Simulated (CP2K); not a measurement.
**GFN1-xTB run of InPH6 (SMILES [PH3+][InH3-])**

Aim: the energy change on altering one bond length of InPH6 at GFN1-xTB, from 2 runs. 

The calculation is run with CP2K 2026.2.

3 further runs of the same task are left out: 1 that didn't finish, 2 set aside as unsound or not needed. Runs told in other sessions of the task aren't counted.

## 1. The molecule

The species is InPH6 (8 atoms), meant as a singlet with charge 0. SMILES: `[PH3+][InH3-]`. Geometry: relaxed at PBE0-D4/def2-TZVP.

Bond lengths: P1–In2 2.782 Å, P1–H3 1.411 Å, P1–H4 1.411 Å, P1–H5 1.411 Å, In2–H6 1.731 Å, In2–H7 1.731 Å, In2–H8 1.731 Å. Some angles: P1–In2–H6 95.3°, P1–In2–H7 95.1°, P1–In2–H8 95.2°, In2–P1–H3 119.8°, In2–P1–H4 119.6°, In2–P1–H5 119.7°, H6–In2–H7 119.2°, H6–In2–H8 119.2°, H7–In2–H8 119.2°, H3–P1–H4 97.6°.

## 2. A single-point energy at GFN1-xTB

Contents of qs.inp:

```
&GLOBAL
 PROJECT_NAME qs
 RUN_TYPE ENERGY
 PRINT_LEVEL MEDIUM
&END GLOBAL

&FORCE_EVAL
 METHOD Quickstep
 &DFT
  &QS
   METHOD XTB
   EPS_DEFAULT 1.0E-10
   &XTB
    GFN_TYPE 1
    CHECK_ATOMIC_CHARGES F
   &END XTB
  &END QS
  ! no periodic images
  &POISSON
   PERIODIC NONE
   POISSON_SOLVER ANALYTIC
  &END POISSON
  ! SCF settings
  &SCF
   SCF_GUESS ATOMIC
   EPS_SCF 1.0E-06
   MAX_SCF 80
   ADDED_MOS 2
   &DIAGONALIZATION
    ALGORITHM STANDARD
   &END DIAGONALIZATION
   &MIXING
    METHOD DIRECT_P_MIXING
    ALPHA 0.4
   &END MIXING
   &SMEAR ON
    METHOD FERMI_DIRAC
    ELECTRONIC_TEMPERATURE [K] 300
   &END SMEAR
  &END SCF
  ! extra output
  &PRINT
   &MOMENTS
    PERIODIC F
    REFERENCE COM
    MAX_MOMENT 1
   &END MOMENTS
   &MO ON
    ENERGIES T
    OCCUPATION_NUMBERS T
    NDIGITS 6
    &EACH
     QS_SCF 0
    &END EACH
    ADD_LAST NUMERIC
   &END MO
   &HIRSHFELD OFF
   &END HIRSHFELD
  &END PRINT
 &END DFT
 ! structure
 &SUBSYS
  &CELL
   ABC 20.4 18.9 20.2
   PERIODIC NONE
  &END CELL
  &COORD
   P     -0.593300     0.062600    -1.026600
   In     0.822000    -0.099900     1.362800
   H     -1.997500    -0.077200    -1.021800
   H     -0.318900    -0.855700    -2.062100
   H     -0.526800     1.240500    -1.800800
   H      0.023300     1.240800     2.111900
   H      2.376100     0.140700     0.638900
   H      0.307400    -1.708800     1.741800
  &END COORD
  &TOPOLOGY
   &CENTER_COORDINATES
   &END CENTER_COORDINATES
  &END TOPOLOGY
 &END SUBSYS
&END FORCE_EVAL
```

The run is started by

```
$ OMP_NUM_THREADS=1 cp2k.psmp qs.inp > qs.out
```

Log, cut to the lines that bear on the results:

```text
CP2K| version string:                                       CP2K version 2026.2
[...]
 GLOBAL| Method name                                                        CP2K
[...]
 GLOBAL| Run type                                                         ENERGY
[...]
                             - Atoms:                                          8
[...]
                             - Spherical basis functions:                     30
[...]
 Number of electrons:                                                         14
[...]
     1 P_Mix/Diag. 0.40E+00    0.0     0.26120572        -7.3801835226 -7.38E+00
[...]
    10 DIIS/Diag.  0.31E-06    0.0     0.00000063        -7.3988302901 -9.50E-12
  *** SCF run converged in    10 steps ***
[...]
  Fermi energy:                                                -0.24526182600982
[...]
 TB_DIPOLE| Moment [Debye]         -1.58966873       0.18169424      -2.68350507
 TB_DIPOLE| Derivative [a.u.]       0.00000000       0.00000000       0.00000000
[...]
 ENERGY| Total FORCE_EVAL ( QS ) energy [hartree]             -7.398830290127268
[...]
```

Wall time 1.5 s (1 thread of Intel Xeon Platinum 8259CL at 2.50GHz (Skylake/Cascade Lake), shared host); peak memory 0.26 GiB.

## 3. The distorted shape

Contents of job.inp:

```
&FORCE_EVAL
    METHOD QS
    &DFT
        CHARGE 0
        MULTIPLICITY 1
        &QS
            METHOD XTB
            EPS_DEFAULT 1.0E-10
            &XTB
                GFN_TYPE 1
                CHECK_ATOMIC_CHARGES F
            &END XTB
        &END QS
        &POISSON
            PERIODIC NONE
            POISSON_SOLVER ANALYTIC
        &END POISSON
        &SCF
            SCF_GUESS ATOMIC
            EPS_SCF 1.0E-06
            MAX_SCF 80
            ADDED_MOS 2
            &DIAGONALIZATION
                ALGORITHM STANDARD
            &END DIAGONALIZATION
            &MIXING
                METHOD DIRECT_P_MIXING
                ALPHA 0.4
            &END MIXING
            &SMEAR ON
                METHOD FERMI_DIRAC
                ELECTRONIC_TEMPERATURE [K] 300
            &END SMEAR
        &END SCF
        &PRINT
            &MOMENTS
                PERIODIC F
                REFERENCE COM
                MAX_MOMENT 1
            &END MOMENTS
            &MO ON
                ENERGIES T
                OCCUPATION_NUMBERS T
                NDIGITS 6
                &EACH
                    QS_SCF 0
                &END EACH
                ADD_LAST NUMERIC
            &END MO
            &HIRSHFELD OFF
            &END HIRSHFELD
        &END PRINT
    &END DFT
    &SUBSYS
        &CELL
            ABC [angstrom] 20.4 19.8 20.2
            PERIODIC NONE
        &END CELL
        &COORD
            P     -0.335995     0.867066    -1.216104
            In     1.079305     0.704566     1.173296
            H     -1.740195     0.727266    -1.211304
            H     -0.061595    -0.051234    -2.251604
            H     -0.269495     2.044966    -1.990304
            H      0.280605     2.045266     1.922396
            H      2.633405     0.945166     0.449396
            H      0.307400    -1.708800     1.741800
        &END COORD
        &TOPOLOGY
            &CENTER_COORDINATES
            &END CENTER_COORDINATES
        &END TOPOLOGY
    &END SUBSYS
&END FORCE_EVAL

&GLOBAL
    PROJECT job
    RUN_TYPE ENERGY
    PRINT_LEVEL MEDIUM
&END GLOBAL
```

The run is started by

```
$ OMP_NUM_THREADS=1 cp2k.psmp -i job.inp > job.out 2>&1
```

Log, cut to the lines that bear on the results:

```text
CP2K| version string:                                       CP2K version 2026.2
[...]
 GLOBAL| Method name                                                        CP2K
[...]
 GLOBAL| Run type                                                         ENERGY
[...]
                             - Atoms:                                          8
[...]
                             - Spherical basis functions:                     30
[...]
 Number of electrons:                                                         14
[...]
     1 P_Mix/Diag. 0.40E+00    0.0     1.11954952        -7.2913537390 -7.29E+00
[...]
    14 DIIS/Diag.  0.72E-07    0.0     0.00000008        -7.3334546518 -4.81E-12
  *** SCF run converged in    14 steps ***
[...]
  Fermi energy:                                                -0.27299529886708
[...]
 TB_DIPOLE| Moment [Debye]         -0.97382593       2.11683248      -3.14453008
 TB_DIPOLE| Derivative [a.u.]       0.00000000       0.00000000       0.00000000
[...]
 ENERGY| Total FORCE_EVAL ( QS ) energy [hartree]             -7.333454651791025
[...]
```

Run time: 1.5 s. Hardware: 1 thread of Intel Xeon Platinum 8259CL at 2.50GHz (Skylake/Cascade Lake), shared host; peak memory 0.27 GiB.

## 4. Outcome

At GFN1-xTB:

| quantity | value |
| --- | --- |
| first shape: total energy | -7.39883 Eh |
| first shape: dipole moment (from atomic charges alone) | 3.12 D |
| first shape: HOMO energy | -11.33 eV |
| first shape: LUMO energy | -5.74 eV |
| first shape: HOMO–LUMO gap | 5.59 eV |
| first shape: dispersion energy | -5.43 kJ/mol |
| distorted shape: total energy | -7.33345 Eh |
| distorted shape: dipole moment (from atomic charges alone) | 3.91 D |
| distorted shape: HOMO energy | -10.24 eV |
| distorted shape: LUMO energy | -6.51 eV |
| distorted shape: HOMO–LUMO gap | 3.73 eV |
| distorted shape: dispersion energy | -5.65 kJ/mol |
| energy change with the In2–H8 bond stretched from 1.731 to 2.597 Å | 1.779 eV |

What this shows: One bond (distorted shape) is far stretched, which a spin-restricted single reference describes badly. With the In2–H8 bond stretched from 1.731 to 2.597 Å the energy rises by 1.78 eV (172 kJ/mol). The first shape isn't relaxed at this level, so the change isn't measured from a minimum. A restricted reference can't describe the breaking bond well at this length. The dipole (first shape) comes from point charges on the atoms alone, without atomic dipoles, so it is partial. The dipole (distorted shape) comes from point charges on the atoms alone, without atomic dipoles, so it is partial.
